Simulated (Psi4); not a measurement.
# doublet CrF3: levels of theory compared

Aim: a comparison of 4 runs (U-revPBE/def2-SVP, UB3LYP/def2-SVP, UPBE/def2-SVP, UTPSS/def2-SVP) of doublet CrF3. 

Program for the calculation: Psi4 1.11.

## (1) Starting point

CrF3 has 4 atoms, charge 0, and is taken as a doublet. SMILES of the parent species: `[F][Cr]([F])[F]`. Geometry: a GFN2-xTB relaxation, a rough one for these elements and not checked as a minimum. That shape belongs to the parent species and isn't relaxed for this state.

Bond lengths: Cr1–F2 1.710 Å, Cr1–F3 1.710 Å, Cr1–F4 1.710 Å. Angles: F2–Cr1–F3 120.0°, F2–Cr1–F4 120.0°, F3–Cr1–F4 120.0°.

## (2) The energy at U-revPBE/def2-SVP (run 1)

calc.py

```python
import psi4

psi4.set_memory(1600000000)
psi4.set_num_threads(1)
psi4.set_output_file('psi4.out', False)

geom = psi4.geometry("""
0 2
Cr    -0.000100    -0.000070     0.001120
F      1.709760    -0.025850     0.011940
F     -0.832260     1.493720    -0.016600
F     -0.877400    -1.467800     0.003540
symmetry c1
no_reorient
no_com
""")

psi4.set_options({
    'basis': 'def2-SVP',
    'reference': 'uks',
    'puream': True,
    'e_convergence': 1e-09,
    'd_convergence': 1e-08,
    'scf_type': 'pk',
    'dft_radial_points': 99,
    'dft_spherical_points': 590,
    'maxiter': 200,
})

e_tot, wfn = psi4.energy("revpbe", return_wfn=True)
psi4.oeprop(wfn, "MULLIKEN_CHARGES", "LOWDIN_CHARGES", "MAYER_INDICES")
print(f'revpbe energy: {e_tot:.10f} Eh')
```

Launch:

```
python calc.py
```

psi4.out:

```text
[...]
  Running in c1 symmetry.
[...]
  Nuclear repulsion =  243.943519369601290
[...]
  Multiplicity = 2
[...]
  Nalpha       = 26
  Nbeta        = 25
[...]
    Number of basis functions: 73
[...]
   @UKS iter   1: -1340.33129992224190    2.42826e+00   4.17951e-02 DIIS/ADIIS
[...]
   @UKS iter 120: -1343.52016030819186    1.09139e-11   1.71747e-09 DIIS
[...]
   @S^2 Observed:                1.754174934E+00
[...]
  @UKS Final Energy: -1343.52016030819186
   => Energetics <=
    Nuclear Repulsion Energy =            243.9435193696012902
    One-Electron Energy =               -2339.6309656201169673
    Two-Electron Energy =                 831.9218872112280678
    DFT Exchange-Correlation Energy =     -79.7546012689042669
    Empirical Dispersion Energy =           0.0000000000000000
    VV10 Nonlocal Energy =                  0.0000000000000000
    Total Energy =                      -1343.5201603081918620
[...]
 Multipole Moments:
 ------------------------------------------------------------------------------------
     Multipole            Electronic (a.u.)      Nuclear  (a.u.)        Total (a.u.)
 ------------------------------------------------------------------------------------
 L = 1.  Multiply by 2.5417464519 to convert [e a0] to [Debye]
 Dipole X            :         -0.0001471           -0.0028346           -0.0029817
 Dipole Y            :         -0.0025418           -0.0019842           -0.0045260
 Dipole Z            :         -0.0293071            0.0317474            0.0024403
 Magnitude           :                                                    0.0059439
[...]
  Mulliken Charges: (a.u.)
   Center  Symbol    Alpha    Beta     Spin     Total
       1    CR    12.02099 10.95350  1.06750  1.02551
       2     F     4.63759  4.70450 -0.06691 -0.34209
       3     F     4.63699  4.70507 -0.06808 -0.34206
       4     F     4.70443  4.63694  0.06749 -0.34136
   Total alpha = 26.00000, Total beta = 25.00000, Total charge =  0.00000
  Lowdin Charges: (a.u.)
   Center  Symbol    Alpha    Beta     Spin     Total
       1    CR    12.33497 11.28258  1.05239  0.38246
       2     F     4.53148  4.59641 -0.06493 -0.12789
[...]
```

On the terminal:

```text
Memory set to   1.490 GiB by Python driver.
  Threads set to 1 by Python driver.
revpbe energy: -1343.5201603082 Eh
```

It took 67 s on 1 thread of Intel Xeon Platinum 8488C (Sapphire Rapids), shared host; peak memory 0.62 GiB.

## (3) A single-point energy at UB3LYP/def2-SVP (run 2)

crf3.xyz

```xyz
4
CrF3
Cr    -0.000100    -0.000070     0.001120
F      1.709760    -0.025850     0.011940
F     -0.832260     1.493720    -0.016600
F     -0.877400    -1.467800     0.003540
```

calc.py

```python
import psi4

psi4.set_memory(1600000000)
psi4.set_num_threads(1)
psi4.core.set_output_file('crf3.out', False)

with open('crf3.xyz') as f:
    atoms = ''.join(f.readlines()[2:])
geom = psi4.geometry('0 2\n' + atoms + 'symmetry c1')

options = {'basis': 'def2-SVP', 'reference': 'uks', 'puream': True, 'e_convergence': 1e-09, 'd_convergence': 1e-08, 'scf_type': 'pk', 'dft_radial_points': 99, 'dft_spherical_points': 590, 'maxiter': 200}
psi4.set_options(options)

e = psi4.energy('B3LYP')
print(f'B3LYP energy: {e:.10f} Eh')
for k, v in sorted(psi4.core.scalar_variables().items()):
    print(f'{k:45s} {v:18.10f}')
```

Launch:

```
python calc.py
```

crf3.out:

```text
[...]
  Running in c1 symmetry.
[...]
  Nuclear repulsion =  243.943519369601290
[...]
  Multiplicity = 2
[...]
  Nalpha       = 26
  Nbeta        = 25
[...]
    Number of basis functions: 73
[...]
   @UKS iter   1: -1343.02675777086051   -2.81446e-01   1.74570e-02 ADIIS/DIIS
[...]
   @UKS iter 134: -1343.68414955220805    9.32232e-12   7.96941e-09 DIIS
[...]
   @S^2 Observed:                7.535516175E-01
[...]
    Orbital Energies [Eh]
    ---------------------
    Alpha Occupied:
       1A   -215.904954     2A    -24.884500     3A    -24.714788
       4A    -24.682899     5A    -24.682768     6A    -21.203328
       7A    -21.174256     8A    -21.170466     9A     -3.019792
      10A     -2.007102    11A     -1.947340    12A     -1.944419
      13A     -1.161032    14A     -1.133902    15A     -1.126740
      16A     -0.509019    17A     -0.486753    18A     -0.469680
      19A     -0.459242    20A     -0.444751    21A     -0.437977
      22A     -0.433421    23A     -0.428363    24A     -0.412275
      25A     -0.308183    26A     -0.261201
    Alpha Virtual:
[...]
  @UKS Final Energy: -1343.68414955220805
   => Energetics <=
    Nuclear Repulsion Energy =            243.9435193696012902
    One-Electron Energy =               -2339.1511886371076798
    Two-Electron Energy =                 816.0216853314867649
    DFT Exchange-Correlation Energy =     -64.4981656161882739
    Empirical Dispersion Energy =           0.0000000000000000
    VV10 Nonlocal Energy =                  0.0000000000000000
    Total Energy =                      -1343.6841495522078276
[...]
 Multipole Moments:
 ------------------------------------------------------------------------------------
     Multipole            Electronic (a.u.)      Nuclear  (a.u.)        Total (a.u.)
 ------------------------------------------------------------------------------------
 L = 1.  Multiply by 2.5417464519 to convert [e a0] to [Debye]
 Dipole X            :         -0.0536570            0.0000798           -0.0535772
 Dipole Y            :         -0.0886965            0.0000559           -0.0886406
 Dipole Z            :          0.0041212           -0.0008939            0.0032272
 Magnitude           :                                                    0.1036247
[...]
```

On the terminal:

```text
Memory set to   1.490 GiB by Python driver.
  Threads set to 1 by Python driver.
B3LYP energy: -1343.6841495522 Eh
CURRENT ENERGY                                  -1343.6841495522
CURRENT REFERENCE ENERGY                        -1343.6841495522
DD SOLVATION ENERGY                                 0.0000000000
DFT FUNCTIONAL TOTAL ENERGY                     -1343.6841495522
DFT TOTAL ENERGY                                -1343.6841495522
DFT VV10 ENERGY                                     0.0000000000
DFT XC ENERGY                                     -64.4981656162
GRID ELECTRONS ALPHA                               25.9999952267
GRID ELECTRONS BETA                                24.9999952279
GRID ELECTRONS TOTAL                               50.9999904546
NUCLEAR REPULSION ENERGY                          243.9435193696
ONE-ELECTRON ENERGY                             -2339.1511886371
PCM POLARIZATION ENERGY                             0.0000000000
PE ENERGY                                           0.0000000000
SCF ITERATION ENERGY                            -1343.6841495522
SCF ITERATIONS                                    134.0000000000
SCF TOTAL ENERGY                                -1343.6841495522
TWO-ELECTRON ENERGY                               816.0216853315
XC GRID RADIAL POINTS                              99.0000000000
XC GRID SPHERICAL POINTS                          590.0000000000
XC GRID TOTAL POINTS                           226849.0000000000
```

It took 83 s on 1 thread of Intel Xeon Platinum 8488C (Sapphire Rapids), shared host; peak memory 0.62 GiB.

Run 3 isn't shown in full; the table further down has it.

## (4) Energy and gradient at UTPSS/def2-SVP (run 4)

crf3.py

```python
import psi4

psi4.set_memory('1600 MB')
psi4.set_num_threads(1)
psi4.set_output_file('output.dat', False)

m = psi4.geometry("""
0 2
Cr    -0.000100    -0.000070     0.001120
F      1.709760    -0.025850     0.011940
F     -0.832260     1.493720    -0.016600
F     -0.877400    -1.467800     0.003540
symmetry c1
no_reorient
no_com
""")

psi4.set_options({
    'basis': 'def2-SVP',
    'reference': 'uks',
    'puream': True,
    'e_convergence': 1e-09,
    'd_convergence': 1e-08,
    'scf_type': 'pk',
    'dft_radial_points': 99,
    'dft_spherical_points': 590,
    'maxiter': 200,
})

energy_value, wavefunction = psi4.gradient('tpss', return_wfn=True)
psi4.oeprop(wavefunction, 'DIPOLE', 'QUADRUPOLE', 'MAYER_INDICES', title='TPSS')
print('gradient / Eh bohr^-1')
print(energy_value.np.round(6))
print(f'energy = {wavefunction.energy():.10f} Eh')
```

Launch:

```
python crf3.py
```

output.dat:

```text
[...]
  Running in c1 symmetry.
[...]
  Nuclear repulsion =  243.943519369601290
[...]
  Multiplicity = 2
[...]
  Nalpha       = 26
  Nbeta        = 25
[...]
    Number of basis functions: 73
[...]
   @UKS iter   1: -1341.14913181260226    1.84956e+00   3.79927e-02 ADIIS/DIIS
[...]
   @UKS iter  20: -1343.79169061849211   -4.70664e-11   7.49208e-09 DIIS
[...]
   @S^2 Observed:                1.752997273E+00
[...]
  @UKS Final Energy: -1343.79169061849211
   => Energetics <=
    Nuclear Repulsion Energy =            243.9435193696012902
    One-Electron Energy =               -2339.5411869069152999
    Two-Electron Energy =                 831.8480820472714186
    DFT Exchange-Correlation Energy =     -80.0421051284494780
    Empirical Dispersion Energy =           0.0000000000000000
    VV10 Nonlocal Energy =                  0.0000000000000000
    Total Energy =                      -1343.7916906184921118
[...]
  -Total Gradient:
     Atom            X                  Y                   Z
    ------   -----------------  -----------------  -----------------
       1       -0.000070690150    -0.000056527105     0.000022436555
       2       -0.002681482768     0.000002844050    -0.000028853891
       3        0.001298949123    -0.002298427305     0.000012106739
       4        0.001489633773     0.002410104824    -0.000013511139
[...]
 Multipole Moments:
 ------------------------------------------------------------------------------------
     Multipole            Electronic (a.u.)      Nuclear  (a.u.)        Total (a.u.)
 ------------------------------------------------------------------------------------
 L = 1.  Multiply by 2.5417464519 to convert [e a0] to [Debye]
 Dipole X            :          0.0024374           -0.0028346           -0.0003972
 Dipole Y            :          0.0017049           -0.0019842           -0.0002793
 Dipole Z            :         -0.0290704            0.0317474            0.0026770
 Magnitude           :                                                    0.0027207
 L = 2.  Multiply by 1.3450342976 to convert [e a0^2] to [Debye ang]
 Quadrupole XX       :       -165.3589885          140.9567166          -24.4022719
 Quadrupole XY       :         -0.0161093            0.0156531           -0.0004561
[...]
```

Standard output:

```text
Memory set to   1.490 GiB by Python driver.
  Threads set to 1 by Python driver.
gradient / Eh bohr^-1
[[-7.100e-05 -5.700e-05  2.200e-05]
 [-2.681e-03  3.000e-06 -2.900e-05]
 [ 1.299e-03 -2.298e-03  1.200e-05]
 [ 1.490e-03  2.410e-03 -1.400e-05]]
energy = -1343.7916906185 Eh
```

Run time: 55 s. Hardware: 1 thread of Intel Xeon Platinum 8488C (Sapphire Rapids), shared host; peak memory 1.1 GiB.

## (5) Overview of the runs

```tsv
run	level	task	energy (Eh)	dipole moment (D)	HOMO energy (eV)	LUMO energy (eV)	wall time
1	U-revPBE/def2-SVP	energy	-1343.520160	0.02	-5.32	-4.11	67 s
2	UB3LYP/def2-SVP	energy	-1343.684150	0.26	-6.73	-4.45	83 s
3	UPBE/def2-SVP	energy	-1343.216015	0.01	-5.37	-4.23	73 s
4	UTPSS/def2-SVP	gradient	-1343.791691	0.01	-6.04	-4.27	55 s
```

## (6) Results

```
                                 quantity           value
                      run 4: total energy  -1343.79169 Eh
                     run 4: dipole moment          0.01 D
run 4: HOMO energy (highest over α and β)        -6.04 eV
 run 4: LUMO energy (lowest over α and β)        -4.27 eV
                              run 4: ⟨S²⟩           1.753
          run 4: largest force on an atom      0.146 eV/Å
```

The dipole moment runs from 0.01 D (UTPSS/def2-SVP) to 0.26 D (UB3LYP/def2-SVP). Totals of different functionals can't be ranked against each other. Spin contamination of the reference: run 1 ⟨S²⟩ = 1.75, run 3 ⟨S²⟩ = 1.75, run 4 ⟨S²⟩ = 1.75. Values this far off mean a mixture of spin states, so those rows aren't the state named. All runs together took 4.6 min, the longest 83 s.
